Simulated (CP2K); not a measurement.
# CH3F2Si (SMILES [CH2][SiH](F)F), run twice

Wanted: a single-point energy of CH3F2Si, PM6.

The results are computed with CP2K 2026.2.

4 further runs of the same task are left out: 2 that didn't finish, 2 set aside as unsound or not needed.

## 1. Starting point

CH3F2Si has 7 atoms, charge 0, and is taken as a doublet. SMILES: `[CH2][SiH](F)F`. The shape is that of a GFN2-xTB optimisation. This is one conformer, not always the lowest.

Bond lengths: C1–Si2 1.839 Å, Si2–F3 1.599 Å, Si2–F4 1.599 Å, C1–H5 1.075 Å, C1–H6 1.075 Å, Si2–H7 1.447 Å. Angles: C1–Si2–F3 110.0°, C1–Si2–F4 109.8°, F3–Si2–F4 103.0°, C1–Si2–H7 119.4°, F3–Si2–H7 106.7°, F4–Si2–H7 106.7°, Si2–C1–H5 122.2°, Si2–C1–H6 122.3°, H5–C1–H6 115.0°.

## 2. First attempt

gas.inp

```
&FORCE_EVAL
 METHOD Quickstep
 &DFT
  MULTIPLICITY 2
  SPIN_POLARIZED T
  &QUICKSTEP
   METHOD PM6
   EPS_DEFAULT 1.0E-10
   &SE
    &COULOMB
     CUTOFF [angstrom] 50
     RC_RANGE [angstrom] 0
    &END COULOMB
    &EXCHANGE
     CUTOFF [angstrom] 50
     RC_RANGE [angstrom] 0
    &END EXCHANGE
   &END SE
  &END QS
  &POISSON
   PERIODIC NONE
   POISSON_SOLVER ANALYTIC
  &END POISSON
  &SCF
   SCF_GUESS ATOMIC
   EPS_SCF 1.0E-07
   MAX_SCF 30
   &OT
    MINIMIZER DIIS
    PRECONDITIONER FULL_SINGLE_INVERSE
   &END OT
   &OUTER_SCF
    EPS_SCF 1.0E-07
    MAX_SCF 8
   &END OUTER_SCF
  &END SCF
  &PRINT
   &MOMENTS
    PERIODIC F
    REFERENCE COM
    MAX_MOMENT 1
   &END MOMENTS
   &MO_CUBES
    NLUMO 3
    NHOMO -1
    WRITE_CUBE F
   &END MO_CUBES
   &HIRSHFELD OFF
   &END HIRSHFELD
  &END PRINT
 &END DFT
 &SUBSYS
  &CELL
   ABC 11.2 11.5 10.6
   PERIODIC NONE
  &END CELL
  &COORD
   C     -0.743360     0.862440    -0.115890
   Si     0.494070    -0.488640     0.041790
   F      0.674990    -0.886840     1.580270
   F     -0.080430    -1.829990    -0.613090
   H     -1.358090     0.976730    -0.990670
   H     -0.810570     1.666290     0.595060
   H      1.823390    -0.299990    -0.497470
  &END COORD
  &TOPOLOGY
   &CENTER_COORDINATES
   &END CENTER_COORDINATES
  &END TOPOLOGY
 &END SUBSYS
&END FORCE_EVAL

&GLOBAL
 PROJECT gas
 RUN_TYPE ENERGY
 PRINT_LEVEL MEDIUM
&END GLOBAL
```

Command:

```sh
$ OMP_NUM_THREADS=1 cp2k.psmp -i gas.inp -o gas.out
```

The log of the run:

```text
Possible matches for unknown subsection

 QUICKSTEP

   keyword UKS in section %__ROOT__%FORCE_EVAL%DFT score:  104
   keyword MULTIP in section %__ROOT__%FORCE_EVAL%DFT score:  104
   keyword ROKS in section %__ROOT__%FORCE_EVAL%DFT score:  103
   enum MULLIKEN in section %__ROOT__%FORCE_EVAL%DFT for keyword PLUS_U_METHOD score:  103
   keyword SUBCELLS in section %__ROOT__%FORCE_EVAL%DFT score:  103

 *******************************************************************************
 *   ___                                                                       *
 *  /   \                                                                      *
 * [ABORT]                                                                     *
 *  \___/               unknown subsection QUICKSTEP of section DFT            *
 *    |                                                                        *
 *  O/|                                                                        *
 * /| |                                                                        *
 * / \                                               input/input_parsing.F:192 *
 *******************************************************************************

 ===== Routine Calling Stack =====

            4 section_vals_parse
            3 section_vals_parse
            2 section_vals_parse
            1 read_input

Program received signal SIGABRT: Process abort signal.

Backtrace for this error:
#0  0x598f2303f957 in ???
#1  0x598f438f4cac in __pthread_kill_implementation
#2  0x598f4389bfb7 in raise
#3  0x598f43885d37 in abort
#4  0x598f23712d83 in ???
#5  0x598f23714297 in ???
#6  0x598f23883e77 in ???
#7  0x598f238838f7 in ???
#8  0x598f238838f7 in ???
#9  0x598f23159807 in ???
#10  0x598f239c4e8b in ???
#11  0x598f239c9d0b in ???
#12  0x598f230e0db3 in ???
#13  0x598f230def13 in ???
#14  0x598f43886573 in __libc_start_call_main
#15  0x598f43886657 in __libc_start_main_impl
#16  0x598f230df06f in ???
#17  0xffffffffffffffff in ???
```

Run time: 0.32 s. Hardware: 1 thread of Arm Neoverse V1, shared host.

## 3. What went wrong

The input was rejected.

The log says `\___/               unknown subsection QUICKSTEP of section DFT`. Cause: unknown section.

## 4. The mended input

calc.inp

```
&GLOBAL
   PROJECT_NAME calc
   RUN_TYPE ENERGY
   PRINT_LEVEL MEDIUM
&END GLOBAL

&FORCE_EVAL
   METHOD Quickstep
   &DFT
      CHARGE 0
      MULTIPLICITY 2
      UKS T
      ! Quickstep
      &QS
         METHOD PM6
         EPS_DEFAULT 1.0E-10
         &SE
            &COULOMB
               CUTOFF [angstrom] 50
               RC_RANGE [angstrom] 0
            &END COULOMB
            &EXCHANGE
               CUTOFF [angstrom] 50
               RC_RANGE [angstrom] 0
            &END EXCHANGE
         &END SE
      &END QS
      ! cluster boundary conditions
      &POISSON
         PERIODIC NONE
         POISSON_SOLVER ANALYTIC
      &END POISSON
      ! self-consistent field
      &SCF
         SCF_GUESS ATOMIC
         EPS_SCF 1.0E-07
         MAX_SCF 30
         &OT ON
            MINIMIZER DIIS
            PRECONDITIONER FULL_SINGLE_INVERSE
         &END OT
         &OUTER_SCF
            EPS_SCF 1.0E-07
            MAX_SCF 8
         &END OUTER_SCF
      &END SCF
      ! extra output
      &PRINT
         &MOMENTS
            PERIODIC F
            REFERENCE COM
            MAX_MOMENT 1
         &END MOMENTS
         &MO_CUBES
            NLUMO 3
            NHOMO -1
            WRITE_CUBE F
         &END MO_CUBES
         &HIRSHFELD OFF
         &END HIRSHFELD
      &END PRINT
   &END DFT
   ! structure
   &SUBSYS
      &CELL
         ABC [angstrom] 11.2 11.5 10.6
         PERIODIC NONE
      &END CELL
      &COORD
         C     -0.743360     0.862440    -0.115890
         Si     0.494070    -0.488640     0.041790
         F      0.674990    -0.886840     1.580270
         F     -0.080430    -1.829990    -0.613090
         H     -1.358090     0.976730    -0.990670
         H     -0.810570     1.666290     0.595060
         H      1.823390    -0.299990    -0.497470
      &END COORD
      &TOPOLOGY
         &CENTER_COORDINATES
         &END CENTER_COORDINATES
      &END TOPOLOGY
   &END SUBSYS
&END FORCE_EVAL
```

Command:

```sh
$ OMP_NUM_THREADS=1 cp2k.psmp calc.inp > calc.out
```

The log of the run:

```text
CP2K| version string:                                       CP2K version 2026.2
[...]
 GLOBAL| Method name                                                        CP2K
[...]
 GLOBAL| Run type                                                         ENERGY
[...]
                             - Atoms:                                          7
[...]
                             - Spherical basis functions:                     24
[...]
 Number of electrons:                                                         13
[...]
     1 OT DIIS     0.80E-01    0.0     0.18963505       -39.5866176070 -3.96E+01
[...]
    20 OT DIIS     0.80E-01    0.0     0.00000008       -43.4142519664 -1.72E-11
  *** SCF run converged in    20 steps ***
  Core-core repulsion energy [eV]:                           1318.09991157439140
  Core Hamiltonian energy [eV]:                             -1977.89299809171530
  Two-electron integral energy [eV]:                        -1043.13757717337853
  Electronic energy [eV]:                                   -2499.46178667840468
  Total energy [eV]:                                        -1181.36187510401305
  Atomic reference energy [eV]:                              1174.21298044102718
  Heat of formation [kcal/mol]:                              -164.85744038261558
[...]
 SE_DIPOLE| Moment [Debye]          0.00392436      -2.27331453       0.97708148
 SE_DIPOLE| Derivative [a.u.]       0.00000000       0.00000000       0.00000000
 *** WARNING in qs_scf_post_se.F:140 :: Printing of MO cube files not ***
 *** implemented for Semi-Empirical method.                           ***
 ENERGY| Total FORCE_EVAL ( QS ) energy [hartree]            -43.414251966438535
[...]
```

It took 0.99 s on 1 thread of Arm Neoverse V1, shared host.

## 5. Outcome

Level: PM6.

| quantity | value |
| --- | --- |
| total energy | -43.41425 Eh |
| dipole moment | 2.47 D |
| heat of formation | -164.9 kcal/mol |
